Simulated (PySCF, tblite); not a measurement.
# CH6B3F2P: geometry, infrared bands and NMR shifts

Wanted: the infrared bands and NMR shifts of CH6B3F2P (`BB(P)CB(F)F`), by calculation.

Computed with tblite 0.8.0 and PySCF 2.14.0, with density-fitted response routines of our own, on a single molecule in the gas phase. Atoms are numbered from 0 throughout.

**1. The starting structure**

13 atoms, charge 0, multiplicity 1; geometry from: force field or distance geometry start.

Bonds of the start (Å): B0–B1 1.66, B1–P2 1.96, B1–C3 1.59, C3–B4 1.59, B4–F5 1.46, B4–F6 1.43, B0–H7 1.19, B0–H8 1.20, P2–H9 1.46, P2–H10 1.46, C3–H11 1.11, C3–H12 1.09.

**2. Optimising the geometry with GFN2-xTB**

What the job is given:

```
{"job": {"kind": "relax", "xc": "GFN2-xTB", "basis": "xTB"}, "charge": 0, "multiplicity": 1}
B      0.228000     1.682100     1.014100
B      0.511200     0.145400     0.450200
P      2.342000    -0.545000     0.474400
C     -0.392600    -0.386800    -0.742100
B     -1.924300    -0.492500    -0.314500
F     -2.873700     0.069900    -1.264300
F     -2.380500    -1.257000     0.806600
H      0.527500     2.571100     0.277200
H     -0.789500     1.816700     1.626200
H      2.785000    -0.755300    -0.897300
H      2.270600    -1.822200     1.175000
H     -0.005400    -1.370600    -1.072000
H     -0.302600     0.344600    -1.551100
```

Launch:

```bash
> OMP_NUM_THREADS=1 python probes_run.py task.json out
```

The driver reads the jobs from task.json and runs them one after another.

Log:

```text
step      E/eV     max force
  0    -567.82304    3.513
  1    -568.35698    2.394
  2    -568.69543    4.998
  3    -568.97538    1.047
  4    -569.09088    0.844
  5    -569.20109    0.743
  6    -569.22113    0.484
  7    -569.24793    0.302
  8    -569.25556    0.330
  9    -569.26610    0.310
 10    -569.27644    0.300
 11    -569.29056    0.374
 12    -569.30547    0.371
 13    -569.32333    0.370
 14    -569.34485    0.419
 15    -569.36958    0.447
 16    -569.39022    0.468
 17    -569.40491    0.289
 18    -569.41391    0.273
 19    -569.41900    0.169
 20    -569.42270    0.149
 21    -569.42597    0.158
 22    -569.42990    0.245
 23    -569.43453    0.241
 24    -569.43875    0.151
 25    -569.44183    0.141
 26    -569.44483    0.153
 27    -569.44832    0.205
 28    -569.45153    0.184
 29    -569.45390    0.102
 30    -569.45566    0.112
 31    -569.45737    0.152
 32    -569.45950    0.134
 33    -569.46161    0.116
 34    -569.46290    0.074
 35    -569.46372    0.091
 36    -569.46486    0.114
 37    -569.46617    0.098
 38    -569.46734    0.075
 39    -569.46820    0.088
 40    -569.46915    0.098
 41    -569.47075    0.129
 42    -569.47322    0.152
 43    -569.47568    0.130
 44    -569.47733    0.088
 45    -569.47841    0.113
 46    -569.47964    0.107
 47    -569.48199    0.132
 48    -569.48631    0.197
 49    -569.49004    0.231
 50    -569.49381    0.204
 51    -569.49735    0.227
 52    -569.49653    0.545
 53    -569.50376    0.216
 54    -569.50715    0.187
 55    -569.51402    0.361
 56    -569.51936    0.297
 57    -569.51856    0.564
 58    -569.52699    0.243
 59    -569.52938    0.147
 60    -569.53354    0.204
 61    -569.53735    0.239
 62    -569.54391    0.220
 63    -569.54893    0.244
 64    -569.55890    0.242
 65    -569.56171    0.530
 66    -569.57699    0.307
 67    -569.58498    0.258
 68    -569.59018    0.587
 69    -569.59901    0.298
 70    -569.60562    0.228
 71    -569.61359    0.259
 72    -569.62231    0.331
 73    -569.62892    0.231
 74    -569.63144    0.221
 75    -569.63493    0.151
 76    -569.63924    0.152
 77    -569.64311    0.141
 78    -569.64550    0.130
 79    -569.64685    0.151
 80    -569.64842    0.096
 81    -569.65066    0.094
 82    -569.65179    0.118
 83    -569.65302    0.157
 84    -569.65467    0.162
 85    -569.65695    0.123
 86    -569.65929    0.092
 87    -569.66110    0.098
 88    -569.66254    0.117
 89    -569.66386    0.103
 90    -569.66502    0.072
 91    -569.66600    0.118
 92    -569.66708    0.081
 93    -569.66918    0.097
 94    -569.67204    0.137
 95    -569.67601    0.138
 96    -569.67870    0.091
 97    -569.67931    0.061
 98    -569.67955    0.088
 99    -569.67979    0.060
100    -569.68003    0.042
101    -569.68056    0.047
102    -569.68141    0.065
103    -569.68259    0.057
104    -569.68354    0.054
105    -569.68387    0.030
106    -569.68398    0.049
107    -569.68406    0.034
108    -569.68423    0.030
109    -569.68443    0.038
110    -569.68479    0.054
111    -569.68519    0.064
112    -569.68553    0.046
113    -569.68572    0.028
114    -569.68579    0.022
115    -569.68583    0.017
116    -569.68587    0.014
117    -569.68590    0.011
118    -569.68593    0.013
119    -569.68596    0.018
120    -569.68599    0.023
121    -569.68605    0.032
122    -569.68617    0.042
123    -569.68645    0.051
124    -569.68706    0.049
125    -569.68787    0.050
126    -569.68835    0.054
127    -569.68854    0.088
128    -569.68874    0.021
129    -569.68881    0.022
130    -569.68889    0.028
131    -569.68901    0.043
132    -569.68914    0.052
133    -569.68935    0.056
134    -569.68956    0.043
135    -569.68975    0.021
136    -569.68987    0.021
137    -569.68994    0.017
138    -569.68999    0.019
139    -569.69010    0.028
140    -569.69029    0.031
141    -569.69061    0.041
142    -569.69104    0.076
143    -569.69160    0.104
144    -569.69240    0.104
145    -569.69316    0.094
146    -569.69414    0.132
147    -569.69529    0.086
148    -569.69598    0.139
149    -569.69689    0.066
150    -569.69770    0.073
151    -569.69940    0.119
152    -569.70069    0.105
153    -569.70157    0.111
154    -569.70223    0.048
155    -569.70274    0.059
156    -569.70317    0.055
157    -569.70354    0.067
158    -569.70378    0.051
159    -569.70402    0.052
160    -569.70424    0.038
161    -569.70441    0.034
162    -569.70462    0.031
163    -569.70476    0.050
164    -569.70501    0.045
165    -569.70576    0.060
166    -569.70658    0.080
167    -569.70790    0.080
168    -569.70912    0.088
169    -569.71025    0.063
170    -569.71072    0.124
171    -569.71145    0.065
172    -569.71190    0.061
173    -569.71219    0.054
174    -569.71241    0.048
175    -569.71250    0.030
176    -569.71256    0.022
177    -569.71259    0.013
178    -569.71261    0.005
```

Along the way: (not every step is listed)

```csv
step,energy from step 0 (eV),largest force (eV/Å)
0,0.0000,3.5132
1,-0.5339,2.3936
2,-0.8724,4.9979
3,-1.1523,1.0472
4,-1.2678,0.8440
5,-1.3781,0.7426
6,-1.3981,0.4839
7,-1.4249,0.3020
8,-1.4325,0.3297
24,-1.6157,0.1513
40,-1.6461,0.0980
56,-1.6963,0.2970
72,-1.7993,0.3311
88,-1.8395,0.1172
104,-1.8605,0.0536
120,-1.8629,0.0229
136,-1.8668,0.0214
152,-1.8777,0.1051
168,-1.8861,0.0875
173,-1.8891,0.0539
174,-1.8894,0.0478
175,-1.8895,0.0305
176,-1.8895,0.0222
177,-1.8895,0.0132
178,-1.8896,0.0055
```

Distances of close pairs at the start and the end, largest changes first:

```csv
bond,before (Å),after (Å),change (Å)
B4–F5,1.456,1.319,-0.137
B4–F6,1.432,1.322,-0.110
P2–H10,1.458,1.388,-0.070
P2–H9,1.457,1.386,-0.070
B1–P2,1.957,1.910,-0.047
B0–B1,1.661,1.617,-0.044
C3–B4,1.594,1.567,-0.027
B0–H8,1.195,1.174,-0.021
```

The next job starts from the end point, and lists it.

**3. Vibrational analysis with GFN2-xTB**

What the job is given:

```
{"job": {"kind": "ir", "xc": "GFN2-xTB", "basis": "xTB"}, "charge": 0, "multiplicity": 1}
B      0.443715     1.818777     0.729078
B      0.534627     0.405026    -0.051018
P      1.965505    -0.786024     0.375305
C     -0.453217    -0.135095    -1.190528
B     -1.609745    -0.901879    -0.463509
F     -2.764374    -0.349115    -0.143942
F     -1.494728    -2.154644    -0.057032
H      1.113289     2.746753     0.472796
H     -0.244461     1.954218     1.670095
H      1.203863    -1.932512     0.542126
H      2.090651    -0.525755     1.733191
H      0.073000    -0.822977    -1.854133
H     -0.862513     0.683713    -1.780156
```

Log:

```text
mode    cm-1     km/mol
  1      36.7      0.68
  2      42.8      0.35
  3      86.7      2.11
  4     117.7      0.32
  5     190.3      7.21
  6     211.4      2.94
  7     273.0      2.00
  8     298.5     11.07
  9     317.7      1.17
 10     429.1     29.31
 11     495.7     37.77
 12     522.4     20.64
 13     610.7     24.34
 14     691.6     33.99
 15     721.9      3.43
 16     754.2     94.62
 17     779.7     29.03
 18     801.8      9.90
 19     885.7      4.86
 20    1009.9     91.45
 21    1086.0     74.69
 22    1104.2    116.47
 23    1134.3     27.17
 24    1170.3      6.95
 25    1248.6    436.26
 26    1271.2    402.44
 27    1455.7      8.80
 28    2278.7    101.20
 29    2366.5    141.49
 30    2610.5     87.49
 31    2629.1     96.74
 32    2978.6     13.43
 33    3005.6     14.94
```

Which atoms move in the most intense modes:

```csv
cm⁻¹,km/mol,atoms
754,94.6,"H9 19 %, C3 15 %, H8 14 %, B0 14 %"
1010,91.5,"H11 33 %, H12 23 %, B1 22 %, C3 12 %"
1104,116.5,"H12 37 %, H11 28 %, C3 11 %"
1249,436.3,"B4 71 %, F6 15 %"
1271,402.4,"B4 71 %, F5 17 %"
2279,101.2,"H10 59 %, H9 38 %"
2366,141.5,"H9 59 %, H10 38 %"
2629,96.7,"H7 68 %, H8 22 %, B0 10 %"
```

**4. Nuclear shieldings: PBE0/pcSseg-1**

The job, as its differences from that of step 3:

```diff
@@ -1,2 +1,2 @@
-{"job": {"kind": "ir", "xc": "GFN2-xTB", "basis": "xTB"}, "charge": 0, "multiplicity": 1}
+{"job": {"kind": "nmr", "xc": "PBE0", "basis": "pcSseg-1"}, "charge": 0, "multiplicity": 1}
 B      0.443715     1.818777     0.729078
```

Method: GIAO PBE0/pcSseg-1 NMR shielding, non-relativistic, gas phase.

Log:

```text
coarse grid: 11864 points
cycle   1  E = -656.7574938571  dE =  5.698e-01  |g| = 6.408e-01  |ddm| = 3.203e+00
cycle   2  E = -656.7205061584  dE =  3.699e-02  |g| = 8.516e-01  |ddm| = 9.605e-01
cycle   3  E = -656.8310997971  dE = -1.106e-01  |g| = 5.446e-02  |ddm| = 5.287e-01
cycle   4  E = -656.8316421444  dE = -5.423e-04  |g| = 2.549e-02  |ddm| = 6.263e-02
cycle   5  E = -656.8317867362  dE = -1.446e-04  |g| = 5.812e-03  |ddm| = 2.617e-02
cycle   6  E = -656.8317969040  dE = -1.017e-05  |g| = 1.408e-03  |ddm| = 1.003e-02
cycle   7  E = -656.8317973897  dE = -4.857e-07  |g| = 3.576e-04  |ddm| = 2.187e-03
final grid: 112200 points
cycle   8  E = -656.8774495148  dE = -6.011e-05  |g| = 5.914e-03  |ddm| = 2.663e-02
cycle   9  E = -656.8774459231  dE =  3.592e-06  |g| = 6.805e-03  |ddm| = 1.256e-02
cycle  10  E = -656.8774586169  dE = -1.269e-05  |g| = 5.950e-04  |ddm| = 8.133e-03
cycle  11  E = -656.8774587128  dE = -9.591e-08  |g| = 2.094e-04  |ddm| = 9.798e-04
cycle  12  E = -656.8774587206  dE = -7.756e-09  |g| = 6.575e-05  |ddm| = 1.917e-04
cycle  13  E = -656.8774587214  dE = -7.753e-10  |g| = 1.343e-05  |ddm| = 6.094e-05
converged SCF energy = -656.8774587214

GIAO shielding tensors (ppm)
atom      isotropic    diamagn.    paramagn.     s11        s22        s33       span
  0 B        0.643     193.910    -193.267   -118.237    -16.554    136.719    254.956
  1 B       -6.925     198.845    -205.770   -110.687    -36.607    126.519    237.206
  2 P      533.860     968.339    -434.479    444.065    545.916    611.598    167.533
  3 C      161.828     256.983     -95.155    121.887    161.261    202.337     80.450
  4 B       73.471     193.831    -120.360     48.852     79.901     91.659     42.807
  5 F      234.761     467.057    -232.296     58.326    289.427    356.531    298.205
  6 F      234.975     468.718    -233.743     56.183    288.880    359.862    303.679
  7 H       22.073      29.424      -7.352     10.961     25.697     29.560     18.599
  8 H       22.048      29.638      -7.590      9.868     26.523     29.753     19.885
  9 H       29.141      31.209      -2.068     24.023     27.651     35.748     11.725
 10 H       29.022      30.708      -1.687     25.058     26.227     35.780     10.722
 11 H       29.633      31.761      -2.128     25.947     29.033     33.918      7.971
 12 H       29.263      31.448      -2.185     26.282     27.090     34.417      8.135
```

Run time: 62 s. Hardware: 1 thread of Intel Xeon at 2.50GHz, shared host; peak memory 0.73 GiB.

The references, computed at this level on geometries of the same kind, shield at (ppm): 1H TMS 31.72, 13C TMS 186.9, 19F CFCl3 170.9, 31P H3PO4 318.4, 11B BF3·OEt2 100.1. Their shielding less the atom's gives the shift. The references are single molecules in the gas phase, so shifts against H2O, NH3, PH3, H3PO4 or CFCl3 are not on the usual liquid scales and can be off by tens of ppm. Atoms listed in one row are averaged.

```csv
atoms,environment,σ (ppm),δ (ppm),δ scaled to CDCl3
C3,sp3 CH2 bonded to 2 B,161.8,25.1,22.6
"H7, H8",hydrogen on a boron bonded to B,22.06,9.66,–
"H9, H10",hydrogen on a phosphorus bonded to B,29.08,2.64,–
"H11, H12",hydrogen on an sp3 CH2 bonded to 2 B,29.45,2.27,2.24
B1,"boron bonded to C, B, P",-6.9,107.0,–
B0,"boron bonded to B, 2 H",0.6,99.4,–
B4,"boron bonded to C, 2 F",73.5,26.6,–
P2,"phosphorus bonded to B, 2 H",533.9,-215.5,–
"F5, F6",fluorine bonded to B,234.9,-63.9,–
```

The scaled column applies a straight-line fit of computed shieldings to shifts measured in CDCl3, and one for carbons that bear F (root-mean-square error 0.16 ppm for H, 1.9 ppm for C).

Charges from the same density, by scheme (e):

```csv
atoms,Mulliken,IAO,Hirshfeld,ESP fit
B0,0.06,-0.09,0.08,0.34
B1,-0.10,-0.02,0.07,0.12
P2,-0.06,0.12,0.03,-0.32
C3,-0.63,-0.57,-0.21,-0.59
B4,0.77,0.75,0.32,0.69
"F5, F6",-0.29,-0.31,-0.14,-0.28
```

Mayer bond orders: B0–B1 1.05, B1–P2 1.16, B1–C3 1.00, C3–B4 0.97, B4–F5 1.12, B4–F6 1.09.

The fields below are evaluated on a grid from the run's orbitals.

Frontier orbitals at PBE0/pcSseg-1, with the share of their density that lies nearest to each atom:

```csv
orbital,energy (eV),lies on
HOMO,-7.59,"P2 54 %; B1 17 %; H9, H10 about 7 % each"
LUMO,-2.03,"B0 40 %; B1 14 %; H7, H8 about 11 % each"
```

ELF in a plane through or near 3 of the atoms.

Ten even steps from ' ' (0.00) to '@' (1.00):
```
                                                        
                                                        
                  ......                                
              ..::======----====::                      
            ..::==******##%%@@@@**..                    
            ..--##**..::++@@@@@@##                      
            ..==##--==##..**%%##::                      
              ..==--..::==**::          ....            
                ..==##@@%%##--::....    ..              
                ..==**::--::##**++**++::..              
        ..--==----%%@@----::@@##==@@@@##::..            
      ..%%@@@@@@**++%%@@**++##**++%%%%**::              
      ==@@@@@@@@@@----##++::..--++--::..                
      ::@@@@@@@@@@**....      ..::..                    
        **@@@@@@%%--                                    
          ..----..                                      
                                                        
                                                        
                                                        
                                                        
```
The map spans 10.4 Å across and 9.9 Å up, centred on the molecule. Atoms in the plane (x, y in Å): B1 (-0.6, 0.0), P2 (-1.0, 1.8), H7 (-2.6, -1.5).

log10 of the density (e/Å³) in the same plane.

Values, 10 rows by 14 columns:
```
-4.0 -4.0 -4.0 -4.0 -3.9 -3.6 -3.6 -3.9 -4.0 -4.0 -4.0 -4.0 -4.0 -4.0
-4.0 -4.0 -3.9 -2.9 -2.4 -2.0 -2.1 -2.3 -2.8 -3.6 -4.0 -4.0 -4.0 -4.0
-4.0 -4.0 -2.9 -2.0 -1.1 -0.6 -0.6 -0.8 -1.6 -2.7 -3.9 -4.0 -4.0 -4.0
-4.0 -4.0 -2.6 -1.5 -0.5  0.9  0.2 -0.4 -1.4 -2.1 -2.1 -2.9 -4.0 -4.0
-4.0 -4.0 -2.9 -2.1 -1.2 -0.3 -0.1 -0.6 -0.8 -0.9 -1.2 -2.0 -3.2 -4.0
-4.0 -3.2 -2.1 -1.3 -0.7 -0.1  1.0  0.0  0.2  0.0 -1.0 -2.1 -3.3 -4.0
-4.0 -2.8 -1.3 -0.1  0.1 -0.3 -0.8 -0.9 -0.5 -0.8 -1.5 -2.4 -3.6 -4.0
-4.0 -3.1 -1.9 -1.1 -1.0 -1.5 -2.2 -2.2 -1.9 -2.1 -2.5 -3.3 -4.0 -4.0
-4.0 -4.0 -3.2 -2.8 -2.7 -3.0 -3.5 -3.7 -3.6 -3.7 -4.0 -4.0 -4.0 -4.0
-4.0 -4.0 -4.0 -4.0 -4.0 -4.0 -4.0 -4.0 -4.0 -4.0 -4.0 -4.0 -4.0 -4.0
```
The map spans 10.4 Å across and 9.9 Å up, centred on the molecule. Atoms in the plane (x, y in Å): B1 (-0.6, 0.0), P2 (-1.0, 1.8), H7 (-2.6, -1.5).

On the surface of density 0.002 e/bohr³ the electrostatic potential runs from -0.71 V near F5 to 1.86 V near B4.

**5. Summary of results**

| quantity | value |
| --- | --- |
| strongest single infrared mode (GFN2-xTB) | 1249 cm⁻¹, 436 km/mol |
| zero-point energy (GFN2-xTB) | 48.1 kcal/mol |
| 13C shifts against TMS (PBE0/pcSseg-1) | 25.1 ppm |
| 1H shifts against TMS (PBE0/pcSseg-1, means over atoms taken as alike) | 9.66, 2.64, 2.27 ppm |
| 11B shifts against BF3·OEt2 (PBE0/pcSseg-1) | 107.0, 99.4, 26.6 ppm |
| 31P shifts against H3PO4 (PBE0/pcSseg-1) | -215.5 ppm |
| 19F shifts against CFCl3 (PBE0/pcSseg-1, means over atoms taken as alike) | -63.9 ppm |
| surface potential, least and greatest | -0.71 V and 1.86 V |

In words: Over 178 steps the energy fell by 1.890 eV; of the close pairs, B4–F5 changed most, 1.456 to 1.319 Å. No mode is imaginary among the 33: a minimum at this level. The strongest single mode, at 1249 cm⁻¹, moves mainly B4. Unscaled tight-binding wavenumbers are off by several per cent, some by more. Its intensities can rank the bands wrongly. At PBE0/pcSseg-1: The widest tensor belongs to F5, F6: span 301 ppm, with a paramagnetic part of -233 ppm. By nearest atom (PBE0/pcSseg-1), the HOMO sits on P2 54 %; B1 17 % and the LUMO on B0 40 %; B1 14 %.
